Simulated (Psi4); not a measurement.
# CAM-B3LYP/cc-pVQZ (density fitting, sweep point 3) run of GaH3F− (SMILES [F][GaH3-])

Aim: the vertical electron affinity of GaH3F− at CAM-B3LYP/cc-pVQZ (density fitting, sweep point 3), from 2 runs. 

Program for the calculation: Psi4 1.11.

## (1) Starting point

GaH3F−: 5 atoms, total charge -1, spin state singlet. SMILES: `[F][GaH3-]`. Geometry: a GFN2-xTB relaxation, a rough one for these elements and not checked as a minimum.

Bond lengths: F1–Ga2 1.781 Å, Ga2–H3 1.554 Å, Ga2–H4 1.555 Å, Ga2–H5 1.553 Å. Angles: F1–Ga2–H3 106.4°, F1–Ga2–H4 106.1°, F1–Ga2–H5 106.7°, H3–Ga2–H4 112.4°, H3–Ga2–H5 112.1°, H4–Ga2–H5 112.7°.

## (2) A single-point energy at CAM-B3LYP/cc-pVQZ (density fitting, sweep point 3)

input.inp

```
memory 1600 MB

molecule {
  -1 1
  F     -0.500550    -0.495900     1.533090
  Ga     0.029420     0.026920    -0.084310
  H     -0.873870     1.229730    -0.473840
  H     -0.177300    -1.196140    -1.021500
  H      1.522310     0.435400     0.046550
  symmetry c1
}

set puream true
set scf_type df
set dft_radial_points 99
set dft_spherical_points 590

result, w = energy("cam-b3lyp/cc-pVQZ", return_wfn=True)
```

Run with:

```console
psi4 -i input.inp -o input.out -n 1
```

input.out:

```text
[...]
  Running in c1 symmetry.
[...]
  Nuclear repulsion =  120.551075865847068
[...]
  Multiplicity = 1
[...]
  Nalpha       = 22
  Nbeta        = 22
[...]
    Number of basis functions: 213
[...]
   @DF-RKS iter   1: -2024.64237717063793   -1.54003e+00   1.38045e-02 DIIS/ADIIS
[...]
   @DF-RKS iter   9: -2026.76273516460788   -4.04166e-08   1.82474e-07 DIIS
[...]
    Orbital Energies [Eh]
    ---------------------
    Doubly Occupied:
       1A   -372.374614     2A    -45.733209     3A    -40.486194
       4A    -40.486159     5A    -40.486140     6A    -24.458240
       7A     -5.321189     8A     -3.605609     9A     -3.604545
      10A     -3.604514    11A     -0.969765    12A     -0.662997
      13A     -0.662958    14A     -0.659359    15A     -0.657989
      16A     -0.657938    17A     -0.332910    18A     -0.233302
      19A     -0.233233    20A     -0.221210    21A     -0.133920
      22A     -0.133395
[...]
  @DF-RKS Final Energy: -2026.76273516460788
   => Energetics <=
    Nuclear Repulsion Energy =            120.5510758658470678
    One-Electron Energy =               -3076.7631898686863678
    Two-Electron Energy =                 996.7686926766486977
    DFT Exchange-Correlation Energy =     -67.3193138384171306
    Empirical Dispersion Energy =           0.0000000000000000
    VV10 Nonlocal Energy =                  0.0000000000000000
    Total Energy =                      -2026.7627351646078750
[...]
 Multipole Moments:
 ------------------------------------------------------------------------------------
     Multipole            Electronic (a.u.)      Nuclear  (a.u.)        Total (a.u.)
 ------------------------------------------------------------------------------------
 L = 1.  Multiply by 2.5417464519 to convert [e a0] to [Debye]
 Dipole X            :         -0.3275334            0.3612003            0.0336669
 Dipole Y            :         -0.3403853            0.3667300            0.0263447
 Dipole Z            :          1.0492368           -1.1294028           -0.0801660
 Magnitude           :                                                    0.0908520
[...]
```

It took 36 s on 1 thread of Intel Xeon Platinum 8488C (Sapphire Rapids), shared host; peak memory 1.5 GiB.

## (3) Doublet [GaH3F]2− at the same level

calc.dat

```
memory 1600 MB

molecule system {
  -2 2
  F     -0.500550    -0.495900     1.533090
  Ga     0.029420     0.026920    -0.084310
  H     -0.873870     1.229730    -0.473840
  H     -0.177300    -1.196140    -1.021500
  H      1.522310     0.435400     0.046550
  units angstrom
  symmetry c1
}

set {
  reference uks
  puream true
  scf_type df
  dft_radial_points 99
  dft_spherical_points 590
  maxiter 150
}

energy("cam-b3lyp/cc-pVQZ")
```

Run with:

```console
psi4 calc.dat calc.out -n 1
```

calc.out:

```text
[...]
  Running in c1 symmetry.
[...]
  Nuclear repulsion =  120.551075865847068
[...]
  Multiplicity = 2
[...]
  Nalpha       = 23
  Nbeta        = 22
[...]
    Number of basis functions: 213
[...]
   @DF-UKS iter   1: -2023.87237921168435   -7.70035e-01   1.44667e-02 ADIIS/DIIS
[...]
   @DF-UKS iter  11: -2026.55276216475090   -2.76695e-07   4.16296e-07 DIIS
[...]
   @S^2 Observed:                7.502443819E-01
[...]
    Orbital Energies [Eh]
    ---------------------
    Alpha Occupied:
       1A   -372.219523     2A    -45.577830     3A    -40.330827
       4A    -40.330818     5A    -40.330779     6A    -24.306602
       7A     -5.165965     8A     -3.450127     9A     -3.449430
      10A     -3.449398    11A     -0.818564    12A     -0.507822
      13A     -0.507778    14A     -0.504399    15A     -0.502798
      16A     -0.502752    17A     -0.180196    18A     -0.082462
      19A     -0.082394    20A     -0.069017    21A      0.018390
      22A      0.018905    23A      0.228811
    Alpha Virtual:
      24A      0.323845    25A      0.323887    26A      0.377696
[...]
  @DF-UKS Final Energy: -2026.55276216475090
   => Energetics <=
    Nuclear Repulsion Energy =            120.5510758658470678
    One-Electron Energy =               -3083.3248075069195693
    Two-Electron Energy =                1003.5861263814666700
    DFT Exchange-Correlation Energy =     -67.3651569051450281
    Empirical Dispersion Energy =           0.0000000000000000
    VV10 Nonlocal Energy =                  0.0000000000000000
    Total Energy =                      -2026.5527621647509022
[...]
 Multipole Moments:
 ------------------------------------------------------------------------------------
     Multipole            Electronic (a.u.)      Nuclear  (a.u.)        Total (a.u.)
 ------------------------------------------------------------------------------------
 L = 1.  Multiply by 2.5417464519 to convert [e a0] to [Debye]
 Dipole X            :         -0.9147395            0.3612003           -0.5535392
 Dipole Y            :         -0.9185408            0.3667300           -0.5518108
 Dipole Z            :          2.8463935           -1.1294028            1.7169908
 Magnitude           :                                                    1.8865201
[...]
```

It took 51 s on 1 thread of Intel Xeon Platinum 8488C (Sapphire Rapids), shared host; peak memory 1.5 GiB.

## (4) What came out

At CAM-B3LYP/cc-pVQZ (density fitting, sweep point 3):

| quantity | value |
| --- | --- |
| singlet GaH3F−: total energy | -2026.76274 Eh |
| singlet GaH3F−: HOMO energy | -3.63 eV |
| singlet GaH3F−: LUMO energy | 5.27 eV |
| singlet GaH3F−: HOMO–LUMO gap (to an unbound level, set by the basis) | 8.90 eV |
| doublet [GaH3F]2−: total energy | -2026.55276 Eh |
| doublet [GaH3F]2−: HOMO energy (highest over α and β) | 6.23 eV |
| doublet [GaH3F]2−: LUMO energy (lowest over α and β) | 8.59 eV |
| doublet [GaH3F]2−: ⟨S²⟩ | 0.750 |
| vertical electron affinity (to the doublet dianion) | -5.714 eV |

In words: The dianion lies 5.71 eV (551 kJ/mol) above the anion: the electron isn't bound at this level, and such a value depends on the basis. Without diffuse functions anions come out too high. The HOMO (doublet [GaH3F]2−) lies at positive energy, 6.23 eV; only total energies tell whether the electron is bound.
